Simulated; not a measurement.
# CaZn2P2: the cost of one run

Computed with an electronic-structure code (DFT PBE, scalar-relativistic, plane waves, PAW, unless a step's input says otherwise).

### Step 1. The system as given

The structure is hexagonal, space group P6_3/mmc (No. 194). The conventional cell has a = 3.791 Å, b = 3.791 Å, c = 16.409 Å, α = 90.00°, β = 90.00°, γ = 120.00°. Ca (site symmetry -3m) is surrounded by 6 P at 2.77 Å. Around Zn (site symmetry 3m) lie 3 P at 2.45 Å and 1 Zn at 2.60 Å. Around P (site symmetry 3m) lie 3 Zn at 2.45 Å and 3 Ca at 2.77 Å.

Coordinates:

```cif
data_structure
_symmetry_space_group_name_H-M 'P6_3/mmc'
_symmetry_Int_Tables_number 194
_cell_length_a 3.7912
_cell_length_b 3.7912
_cell_length_c 16.4092
_cell_angle_alpha 90.000
_cell_angle_beta 90.000
_cell_angle_gamma 120.000
_cell_volume 204.26
loop_
_atom_site_label
_atom_site_type_symbol
_atom_site_symmetry_multiplicity
_atom_site_Wyckoff_symbol
_atom_site_fract_x
_atom_site_fract_y
_atom_site_fract_z
_atom_site_occupancy
Ca1 Ca 2 a 0.00000 0.00000 0.50000 1
Zn1 Zn 4 f 0.66667 0.33333 0.32934 1
P1 P 4 f 0.33333 0.66667 0.39679 1
```

This is candidate A: CaIn2P2 type (P6_3/mmc, No. 194).

(A quick probe on a coarse mesh, which set the mesh and smearing, is not shown.)

### Step 3. A loose first relaxation (candidate A)

The input, input.yaml:

```yaml
crystal:
  lattice:
    - [3.791221587, 0.0, 0.0]
    - [-1.8956107935, 3.2832942058, 0.0]
    - [0.0, 0.0, 16.4091534174]
  atoms:
    - { symbol: Ca, position: [0.0, 0.0, 0.5] }
    - { symbol: Ca, position: [0.0, 0.0, 0.0] }
    - { symbol: Zn, position: [0.6666666667, 0.3333333333, 0.32934] }
    - { symbol: Zn, position: [0.3333333333, 0.6666666667, 0.82934] }
    - { symbol: Zn, position: [0.6666666667, 0.3333333333, 0.17066] }
    - { symbol: Zn, position: [0.3333333333, 0.6666666667, 0.67066] }
    - { symbol: P, position: [0.3333333333, 0.6666666667, 0.39679] }
    - { symbol: P, position: [0.6666666667, 0.3333333333, 0.89679] }
    - { symbol: P, position: [0.3333333333, 0.6666666667, 0.10321] }
    - { symbol: P, position: [0.6666666667, 0.3333333333, 0.60321] }
basis:
  ecutwfc: 420
kpoints:
  mp_grid: { grid: [6, 6, 1] }
hamiltonian:
  xc: pbe
scf:
  occupations: { method: gaussian, width: 0.1 }
  lower_state_search: "off"
output:
  forces: true
  stress: true
  eigenvalues: true
relax:
  adjacent_minimum: "off"
  f_tol: 0.04
  max_steps: 70
  cell: { stress_tol: 0.4 }
```

Command:

```bash
dft run input.yaml --threads 1 --pin off --max-ram 2560MiB --backend cpu --events-out ev --progress --plain --runs-dir out
```

What time and memory should one allow on 1 thread of Arm Neoverse V1, shared host?

About 65 s, with a peak of 0.49 GiB.
